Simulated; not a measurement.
# Ga3B: one candidate structure, part 3 of 3

Aim: relax Ga3B from this start, AlF3 type (R-3c, No. 167), and see where it ends.

DFT PBE, scalar-relativistic, plane waves, PAW.

## (4) Full relaxation

File input.yaml:

```yaml
crystal:
  lattice:
    - [2.7151162445, 1.5675730947, 4.7919860998]
    - [-2.7151162445, 1.5675730947, 4.7919860998]
    - [0.0, -3.1351461893, 4.7919860998]
  atoms:
    - { symbol: Ga, position: [0.552500577, 0.947499423, 0.25] }
    - { symbol: Ga, position: [0.25, 0.552500577, 0.947499423] }
    - { symbol: Ga, position: [0.947499423, 0.25, 0.552500577] }
    - { symbol: Ga, position: [0.447499423, 0.052500577, 0.75] }
    - { symbol: Ga, position: [0.75, 0.447499423, 0.052500577] }
    - { symbol: Ga, position: [0.052500577, 0.75, 0.447499423] }
    - { symbol: B, position: [0.0, 0.0, 0.0] }
    - { symbol: B, position: [0.5, 0.5, 0.5] }
basis:
  ecutwfc: 420
kpoints:
  mp_grid: { grid: [12, 12, 12] }
hamiltonian:
  xc: pbe
scf:
  occupations: { method: gaussian, width: 0.1 }
output:
  forces: true
  stress: true
  eigenvalues: true
relax:
  adjacent_minimum: "off"
  f_tol: 0.01
  max_steps: 80
  cell: { stress_tol: 0.05 }
```

Command:

```bash
$ dft run input.yaml --threads 1 --pin off --max-ram 2560MiB --backend cpu --events-out ev --progress --plain --runs-dir out
```

Output:

```text
Warning: RAYON_NUM_THREADS=1 ignored (pool sized by the plan → 1); use --threads N
Engine: dft, x86_64-unknown-linux-gnu
Pseudopotentials: kind: paw
Pseudopotential: Ga, paw, valence charge 13, recommended cutoff 420 eV (normal), Ga.paw
Pseudopotential: B, paw, valence charge 3, recommended cutoff 420 eV (normal), B.paw
Functional definition: PBE
  parameter kappa = 0.804
  parameter beta = 0.06672455060314922
  exchange = pbe_x(kappa = kappa, mu = beta*pi^2/3)
  correlation = pbe_c(beta = beta)
Crystal: 8 atoms, lattice volume = 122.372 Å³
Basis set: ecut = 420 eV, 2375 PW (Γ), exchange–correlation on 80×80×80 points (8 copies of the dense FFT grid, shifted against one another)
Bands: 51, of which v1, the nominal top of the filled ones, is band 42 counted from 1 (41 counted from 0)
Symmetry: 12 space group operations
Space group: R-3c (ITA 167), of the structure as read, at distance tolerance 5.0e-5 Å
k-points: 189 of 1728
Non-local potential: Ga, projectors of the file, l = 0: 2, l = 1: 2, l = 2: 3, l = 3: 1
Non-local potential: B, projectors of the file, l = 0: 2, l = 1: 2, l = 2: 1
PAW form: soft (Blöchl's): semilocal exchange-correlation on the pseudo side does not see the compensation charge
PAW one-centre angular grid: Ga, 590 points (default); XC on 64 Gauss nodes
PAW one-centre angular grid: B, 110 points (default); XC on 64 Gauss nodes
Initial density: superposition of atomic densities (neutral atoms: chi_scale 0, normalization atom), corrected by the library's trained network
Initial wavefunctions: pseudopotential atomic-orbital guess
Functional: x = pbe(κ = 0.804, μ = 0.2195149727645171), c = pbe(β = 0.06672455060314922)
SCF iter   1: F=—  HF=-23007.308953 eV  |F-HF|=—  |Δ(HF+E_count)|=         —  Δρ=3.96e-3  dr2=4.37e-2  ethr=1.77e-3  ⟨swp⟩=6.6  Hψ=35277  notcnv=0  defer=37
preconditioner: auto → Kerker (q_TF=auto, 2.562 Å⁻¹)  [metal: Δε(μ)=0.012 eV  Ē_g=15.125 eV  σ=0.100 eV  W_gap=0.07  n_scr=32 (ndim 8)  ℏωp=30.8 eV  f_vac=0.000  D(μ)=3.70/eV (n_scr^D=26)]
SCF iter   2: F=—  HF=-23007.297617 eV  |F-HF|=—  |Δ(HF+E_count)|=   1.13e-2  Δρ=1.95e-3  dr2=1.03e-2  ethr=5.20e-5  ⟨swp⟩=2.4  Hψ=19153  notcnv=0  defer=42
SCF iter   3: F=—  HF=-23007.295900 eV  |F-HF|=—  |Δ(HF+E_count)|=   1.72e-3  Δρ=1.14e-3  dr2=1.80e-3  ethr=1.22e-5  ⟨swp⟩=2.0  Hψ=17091  notcnv=0  defer=42
SCF iter   4: F=—  HF=-23007.294902 eV  |F-HF|=—  |Δ(HF+E_count)|=   9.98e-4  Δρ=4.54e-4  dr2=2.88e-4  ethr=2.14e-6  ⟨swp⟩=2.0  Hψ=17095  notcnv=0  defer=42
SCF iter   5: F=—  HF=-23007.294854 eV  |F-HF|=—  |Δ(HF+E_count)|=   4.82e-5  Δρ=2.21e-4  dr2=3.60e-5  ethr=3.43e-7  ⟨swp⟩=2.0  Hψ=17102  notcnv=0  defer=42
SCF iter   6: F=—  HF=-23007.294834 eV  |F-HF|=—  |Δ(HF+E_count)|=   1.99e-5  Δρ=6.85e-5  dr2=3.42e-6  ethr=4.28e-8  ⟨swp⟩=2.0  Hψ=14981  notcnv=0  defer=42
SCF iter   7: F=-23007.294833 eV  HF=-23007.294833 eV  |F-HF|=1.23e-7  |Δ(HF+E_count)|=   1.34e-6  Δρ=1.10e-5  dr2=9.35e-8  ethr=1.19e-10  ⟨swp⟩=7.9  Hψ=49138  notcnv=0
SCF 1 converged in 7 iterations: F = -23007.294833 eV  dr2 = 9.35e-8
relax step   1: F+E_penalty+E_count = -23007.29483252 eV  Δ(F+E_penalty+E_count) = +0.000e0 eV  max|allowed force component| = 1.519e-2 eV/Å  Δτ_max = 0.0000 Å  P = +0.157 GPa  Ω = 122.372 Å³  (7 SCF iters, dr2 threshold 1.00e-7 eV, accepted)
Crystal: 8 atoms, lattice volume = 122.672 Å³
Initial density: handed on by an earlier stage of this run
Initial wavefunctions: those handed on with the density
iter 1 solved again at ethr=6.14e-8 eV; its pass at ethr=3.10e-3 eV (dr2=5.15e-5 eV) is discarded
SCF iter   1: F=—  HF=-23007.295094 eV  |F-HF|=—  |Δ(HF+E_count)|=         —  Δρ=2.67e-4  dr2=4.70e-5  ethr=6.14e-8  ⟨swp⟩=2.0  Hψ=41993  notcnv=0
preconditioner: auto → Kerker (q_TF=auto, 2.561 Å⁻¹)  [metal: Δε(μ)=0.010 eV  Ē_g=15.084 eV  σ=0.100 eV  W_gap=0.05  n_scr=32 (ndim 8)  ℏωp=30.7 eV  f_vac=0.000  D(μ)=3.71/eV (n_scr^D=26)]
SCF iter   2: F=—  HF=-23007.295093 eV  |F-HF|=—  |Δ(HF+E_count)|=   1.40e-6  Δρ=1.48e-4  dr2=1.51e-5  ethr=5.60e-8  ⟨swp⟩=1.0  Hψ=9689  notcnv=0
SCF iter   3: F=—  HF=-23007.295092 eV  |F-HF|=—  |Δ(HF+E_count)|=   3.85e-7  Δρ=3.98e-5  dr2=1.69e-6  ethr=1.80e-8  ⟨swp⟩=2.0  Hψ=17099  notcnv=0
SCF iter   4: F=—  HF=-23007.295091 eV  |F-HF|=—  |Δ(HF+E_count)|=   9.93e-7  Δρ=1.72e-5  dr2=2.98e-7  ethr=2.01e-9  ⟨swp⟩=2.0  Hψ=17604  notcnv=0
SCF iter   5: F=-23007.295091 eV  HF=-23007.295091 eV  |F-HF|=4.33e-9  |Δ(HF+E_count)|=   2.56e-8  Δρ=3.77e-6  dr2=1.64e-8  ethr=1.49e-10  ⟨swp⟩=4.2  Hψ=34947  notcnv=0
SCF 2 converged in 5 iterations: F = -23007.295091 eV  dr2 = 1.64e-8
relax step   2: F+E_penalty+E_count = -23007.29509129 eV  Δ(F+E_penalty+E_count) = -2.588e-4 eV  max|allowed force component| = 2.066e-3 eV/Å  Δτ_max = 0.0030 Å  P = -0.009 GPa  Ω = 122.672 Å³  energy of the carried Pulay correction = -1.571e-4 eV  (5 SCF iters, dr2 threshold 1.25e-7 eV, accepted)
Initial wavefunctions: pseudopotential atomic-orbital guess (no wavefunctions were taken with the density)
iter 1 solved again at ethr=7.19e-7 eV; its pass at ethr=3.10e-3 eV (dr2=6.04e-4 eV) is discarded
SCF iter   1: F=—  HF=-23007.295009 eV  |F-HF|=—  |Δ(HF+E_count)|=         —  Δρ=1.90e-4  dr2=9.30e-7  ethr=7.19e-7  ⟨swp⟩=2.1  Hψ=53247  notcnv=0
eigensolver tolerance schedule: the retry pair's looser diagonalisation over-reported the residual by 649.08 of it (diagonalisation noise at 0.18 of the residual, at the tolerance the schedule requests for it); recorded, not acted on — ethr = c·dr2/N_el stays at c = 1.0e-1
preconditioner: auto → Kerker (q_TF=auto, 2.561 Å⁻¹)  [metal: Δε(μ)=0.010 eV  Ē_g=15.082 eV  σ=0.100 eV  W_gap=0.05  n_scr=32 (ndim 8)  ℏωp=30.7 eV  f_vac=0.000  D(μ)=3.71/eV (n_scr^D=26)]
SCF iter   2: F=—  HF=-23007.295184 eV  |F-HF|=—  |Δ(HF+E_count)|=   1.75e-4  Δρ=9.66e-5  dr2=2.47e-7  ethr=1.11e-9  ⟨swp⟩=2.2  Hψ=16284  notcnv=0
SCF iter   3: F=—  HF=-23007.295243 eV  |F-HF|=—  |Δ(HF+E_count)|=   5.86e-5  Δρ=4.69e-6  dr2=7.04e-9  ethr=2.94e-10  ⟨swp⟩=2.0  Hψ=16722  notcnv=0
SCF iter   4: F=—  HF=-23007.295243 eV  |F-HF|=—  |Δ(HF+E_count)|=   6.39e-8  Δρ=8.20e-7  dr2=6.12e-10  ethr=8.39e-12  ⟨swp⟩=2.0  Hψ=17621  notcnv=0
SCF iter   5: F=—  HF=-23007.295243 eV  |F-HF|=—  |Δ(HF+E_count)|=   1.82e-9  Δρ=3.58e-7  dr2=2.16e-10  ethr=1.00e-12  ⟨swp⟩=4.3  Hψ=35199  notcnv=0
SCF iter   6: F=-23007.295243 eV  HF=-23007.295243 eV  |F-HF|=3.64e-12  |Δ(HF+E_count)|=  4.37e-11  Δρ=7.00e-8  dr2=6.13e-12  ethr=1.00e-12  ⟨swp⟩=4.0  Hψ=32714  notcnv=0
SCF 3 converged in 6 iterations: F = -23007.295243 eV  dr2 = 6.13e-12
relax step   3: F+E_penalty+E_count = -23007.29524259 eV  Δ(F+E_penalty+E_count) = -1.513e-4 eV  max|allowed force component| = 2.056e-3 eV/Å  Δτ_max = 0.0000 Å  P = -0.009 GPa  Ω = 122.672 Å³  stress off target by 2.91e-2 GPa  SCF on the basis re-selected at this cell (its energy is not comparable with the rows above)  (6 SCF iters)
basis re-selected at this cell: Δ(F+E_penalty+E_count) = -1.513e-4 eV, ΔP = +0.000 GPa vs the last step (what re-selecting the basis moved, of the pressure what is left beyond the Pulay correction that the steps carried, after the strain that the cell walked since its last selection, with what the two solves' SCF thresholds leave and, on support functions, any second-order correction that the steps lacked; it is no measure of the basis error at this ecutwfc). This SCF's stress stands 2.91e-2 GPa from its target on what of the cell is left free (relax.cell.stress_tol is 5.00e-2 GPa) and its largest allowed force component is 2.06e-3 eV/Å (relax.f_tol is 1.00e-2 eV/Å): within both
SCF converged after 6 iterations
Free energy (F): -23007.295243 eV
Harris-Foulkes:  -23007.295243 eV  (|F-HF|=3.64e-12)
Internal energy: -23007.276674 eV  (E = F + TS)
E sigma→0 (E₀):  -23007.285958 eV
Entropy (-TS):   -0.018569 eV (-2.321 meV/atom)
Fermi energy:    10.163074 eV
--- Per-component energies (eV) ---
  E_band       = -151.871581
  E_kinetic    = 781.360869
  E_local      = -10758.717013  (includes V_loc(G=0)·N_el)
  E_nonlocal   = 2563.064917
  E_hartree    = 5068.752323
  E_xc         = -478.390432
  E_vxc        = -423.082351  (∫ρ·V_xc dr)
  E_paw        = -12077.861209  (= ΣΔE_a)
  E_vpaw       = -2452.002319  (= ΣTr[D̂ρ^β])
  E_aug_tail   = -0.000579  (compensation charges beyond the density's cutoff)
  E_ewald      = -8105.485549
  E_smearing   = -0.018569  (= −TS)
  E_closure    = -0.000000  (closes the sum)
  Σ components = -23007.295243   (vs F -23007.295243, Δ=0.00e0)
--- Forces (eV/Å), atoms counted from 1 ---
  atom   1  Ga     0.00205552     0.00000000     0.00000000
  atom   2  Ga    -0.00102776     0.00178014    -0.00000000
  atom   3  Ga    -0.00102776    -0.00178014     0.00000000
  atom   4  Ga    -0.00205552    -0.00000000    -0.00000000
  atom   5  Ga     0.00102776    -0.00178014     0.00000000
  atom   6  Ga     0.00102776     0.00178014    -0.00000000
  atom   7  B     -0.00000000     0.00000000     0.00000000
  atom   8  B      0.00000000    -0.00000000     0.00000000
  max |Σ_I F_I| component: 3.04e-18 eV/Å
--- Stress (GPa, compression-positive) ---
        0.000938       0.000000       0.000000
        0.000000       0.000938      -0.000000
        0.000000      -0.000000      -0.029121
  P = ⅓ Tr σ = -0.0091 GPa (-0.091 kbar)
--- Band table (eV; the first three rows and the last of 189) ---
  k-point 0: bands = ["-4.8260", "-4.7990", "-4.7990", "-4.7985", "-4.7887", "-4.7788", "-4.7788", "-4.7337", "-4.7261", "-4.7261", "-4.7154", "-4.6808", "-4.6808", "-4.6775", "-4.6514", "-4.6514", "-4.6478", "-4.6478", "-4.6104", "-4.6065", "-4.6065", "-4.5957", "-4.5956", "-4.5730", "-4.5371", "-4.5371", "-4.5283", "-4.5283", "-4.5109", "-4.5109", "-1.8629", "3.0037", "4.5261", "4.7262", "4.7262", "6.0894", "6.0894", "6.7959", "6.7959", "6.8939", "7.1564", "7.1817", "8.2384", "8.9184", "8.9184", "14.8167", "14.8167", "16.4159", "16.4159", "16.4488", "16.6790"]
  k-point 1: bands = ["-4.8313", "-4.8038", "-4.8003", "-4.7952", "-4.7820", "-4.7802", "-4.7716", "-4.7534", "-4.7295", "-4.7145", "-4.7075", "-4.6870", "-4.6844", "-4.6823", "-4.6554", "-4.6534", "-4.6449", "-4.6427", "-4.6160", "-4.6091", "-4.6015", "-4.5948", "-4.5838", "-4.5686", "-4.5394", "-4.5373", "-4.5305", "-4.5270", "-4.5101", "-4.5081", "-1.8141", "2.8734", "4.4481", "4.6563", "4.6603", "5.8637", "6.0605", "6.3323", "6.6426", "7.3107", "7.4660", "7.7530", "7.9530", "9.2177", "9.4168", "14.2156", "14.7099", "15.9682", "16.4178", "16.6642", "17.2962"]
  k-point 2: bands = ["-4.8391", "-4.8093", "-4.8035", "-4.7906", "-4.7870", "-4.7770", "-4.7662", "-4.7574", "-4.7349", "-4.7129", "-4.7069", "-4.6937", "-4.6922", "-4.6831", "-4.6616", "-4.6570", "-4.6392", "-4.6357", "-4.6220", "-4.6081", "-4.5950", "-4.5878", "-4.5686", "-4.5586", "-4.5443", "-4.5359", "-4.5352", "-4.5237", "-4.5093", "-4.5036", "-1.6672", "2.4865", "4.0422", "4.5301", "4.8036", "5.5065", "5.6821", "6.3535", "6.5083", "7.3145", "7.7087", "8.4867", "8.8705", "9.9048", "10.1862", "13.1708", "14.3047", "15.4132", "16.3595", "16.7763", "16.8531"]
  k-point 188: bands = ["-4.8580", "-4.8580", "-4.7454", "-4.7454", "-4.7454", "-4.7454", "-4.7449", "-4.7449", "-4.7352", "-4.7352", "-4.7352", "-4.7352", "-4.6760", "-4.6760", "-4.6511", "-4.6511", "-4.6511", "-4.6511", "-4.6090", "-4.6090", "-4.5828", "-4.5828", "-4.5828", "-4.5828", "-4.5509", "-4.5509", "-4.5207", "-4.5207", "-4.5207", "-4.5207", "-0.3265", "-0.3265", "4.7461", "4.7461", "4.7461", "4.7461", "5.0888", "5.0888", "9.0393", "9.0393", "9.4786", "9.4786", "9.4786", "9.4786", "13.1238", "13.1238", "13.7829", "13.7829", "13.7829", "13.7829", "14.7690"]
--- Relaxed structure (2 steps of the walk, 2 accepted, 1 SCFs on fresh bases) ---
  F+E_penalty+E_count = -23007.29524259 eV   max|allowed force component| = 2.056e-3 eV/Å   (the final SCF, on the basis selected at the relaxed cell)
  cell:  # Å, volume = 122.6719 Å³
    - [2.7192222516367672, 1.5699436989855649, 4.789223385892954]
    - [-2.7192222516367672, 1.5699436989855649, 4.789223385892954]
    - [8.490293421554996e-34, -3.139887397921159, 4.789223385909335]
  atoms:
    - { symbol: Ga, position: [0.5530471292174051, 0.9469528707825954, 0.2499999999999999] }
    - { symbol: Ga, position: [0.2500000000000001, 0.5530471292174051, 0.9469528707825952] }
    - { symbol: Ga, position: [0.9469528707825952, 0.25000000000000006, 0.5530471292174048] }
    - { symbol: Ga, position: [0.44695287078259516, 0.053047129217404954, 0.75] }
    - { symbol: Ga, position: [0.7500000000000002, 0.44695287078259527, 0.05304712921740484] }
    - { symbol: Ga, position: [0.05304712921740501, 0.75, 0.44695287078259505] }
    - { symbol: B, position: [-6.5358872523103e-21, -1.6518905241628936e-20, 2.305479249377823e-20] }
    - { symbol: B, position: [0.5000000000000001, 0.5000000000000001, 0.5] }
```

Run time: 1.7 min. Hardware: 1 thread of Intel Xeon 6975P-C (Granite Rapids), shared host; peak memory 1 GiB.

The steps of the relaxation:

```csv
step,energy from step 1 (eV/cell),largest force component (eV/Å),pressure (GPa),volume (Å³)
1,0.0000,0.0152,0.16,122.37
2,-0.0003,0.0021,-0.01,122.67
3,-0.0004,0.0021,-0.01,122.67
```

Step 1 is the start. Step 3 repeats the geometry before it on a plane-wave basis chosen anew for that cell, so its energy need not be comparable with the rows above.

Lengths and angles in the start's conventional setting:

|  | before | after | change |
| --- | --- | --- | --- |
| a (Å) | 5.430 | 5.438 | +0.2 % |
| b (Å) | 5.430 | 5.438 | +0.2 % |
| c (Å) | 14.376 | 14.368 | -0.1 % |
| volume (Å³/atom) | 15.30 | 15.33 | +0.2 % |
| shortest distance (Å) | 2.246 | 2.246 | 0.0 % |
| space group (0.01 Å) | R-3c | R-3c | same |

Forces and stress were held to the start's 12 operations: a distortion of lower symmetry was not tested.

## (5) Changing settings: mp_grid.shift [0.5, 0.5, 0.5]

File input.yaml:

```yaml
crystal:
  lattice:
    - [2.7192222516, 1.569943699, 4.7892233859]
    - [-2.7192222516, 1.569943699, 4.7892233859]
    - [0.0, -3.1398873979, 4.7892233859]
  atoms:
    - { symbol: Ga, position: [0.5530471292, 0.9469528708, 0.25] }
    - { symbol: Ga, position: [0.25, 0.5530471292, 0.9469528708] }
    - { symbol: Ga, position: [0.9469528708, 0.25, 0.5530471292] }
    - { symbol: Ga, position: [0.4469528708, 0.0530471292, 0.75] }
    - { symbol: Ga, position: [0.75, 0.4469528708, 0.0530471292] }
    - { symbol: Ga, position: [0.0530471292, 0.75, 0.4469528708] }
    - { symbol: B, position: [0.0, 0.0, 0.0] }
    - { symbol: B, position: [0.5, 0.5, 0.5] }
basis:
  ecutwfc: 420
kpoints:
  mp_grid: { grid: [12, 12, 12], shift: [0.5, 0.5, 0.5] }
hamiltonian:
  xc: pbe
scf:
  occupations: { method: gaussian, width: 0.1 }
output:
  forces: true
  eigenvalues: true
  stress: true
```

Command:

```bash
$ dft run input.yaml --threads 1 --pin off --max-ram 2560MiB --backend cpu --events-out ev --progress --plain --runs-dir out
```

Output, cut to the lines that bear on the results:

```text
Warning: RAYON_NUM_THREADS=1 ignored (pool sized by the plan → 1); use --threads N
[...]
[... 4 set-up lines as earlier in the session ...]
[...]
Crystal: 8 atoms, lattice volume = 122.672 Å³
[...]
  atom   5  Ga     0.00185480    -0.00321260     0.00000000
  atom   6  Ga     0.00185480     0.00321260    -0.00000000
  atom   7  B      0.00000000     0.00000000     0.00000000
  atom   8  B      0.00000000     0.00000000     0.00000000
[...]
--- Stress (GPa, compression-positive) ---
       -0.014065       0.000000      -0.000000
        0.000000      -0.014065       0.000000
       -0.000000       0.000000      -0.007285
  P = ⅓ Tr σ = -0.0118 GPa (-0.118 kbar)
--- Band table (eV; the first three rows and the last of 182) ---
[...]
```

Wall time 33 s (1 thread of Intel Xeon 6975P-C (Granite Rapids), shared host); peak memory 0.96 GiB.

```
    run     ending  energy change  pressure (GPa)  gap (eV)  force (eV/Å)  cycles     time
 step 4  converged              0             0.0      0.00          0.00       -  1.7 min
variant  converged  -0.5 meV/atom             0.0      0.00          0.00       7     33 s
```

Changing the k-point mesh hardly moves the energy: -0.5 meV/atom.

## (6) Results

The summary covers parts 1 to 3. Changes of volume or cell count from the first structure of part 1.

Formation energies count from the elements, computed with the same settings in runs not shown here.

| quantity | value |
| --- | --- |
| cell (conventional) | a = 5.438 Å, b = 5.438 Å, c = 14.368 Å, α = 90.00°, β = 90.00°, γ = 120.00° |
| space group | R-3c (No. 167) |
| volume | 15.33 Å³/atom |
| gap on the mesh | none (metal) |
| formation energy from the elements | +0.333 eV/atom |

What this shows: The space group stayed R-3c, and from the first guess the volume went from 16.18 to 15.33 Å³/atom. The formation energy of +0.33 eV/atom is positive, so the elements lie lower than this structure; another structure of the compound can lie lower.
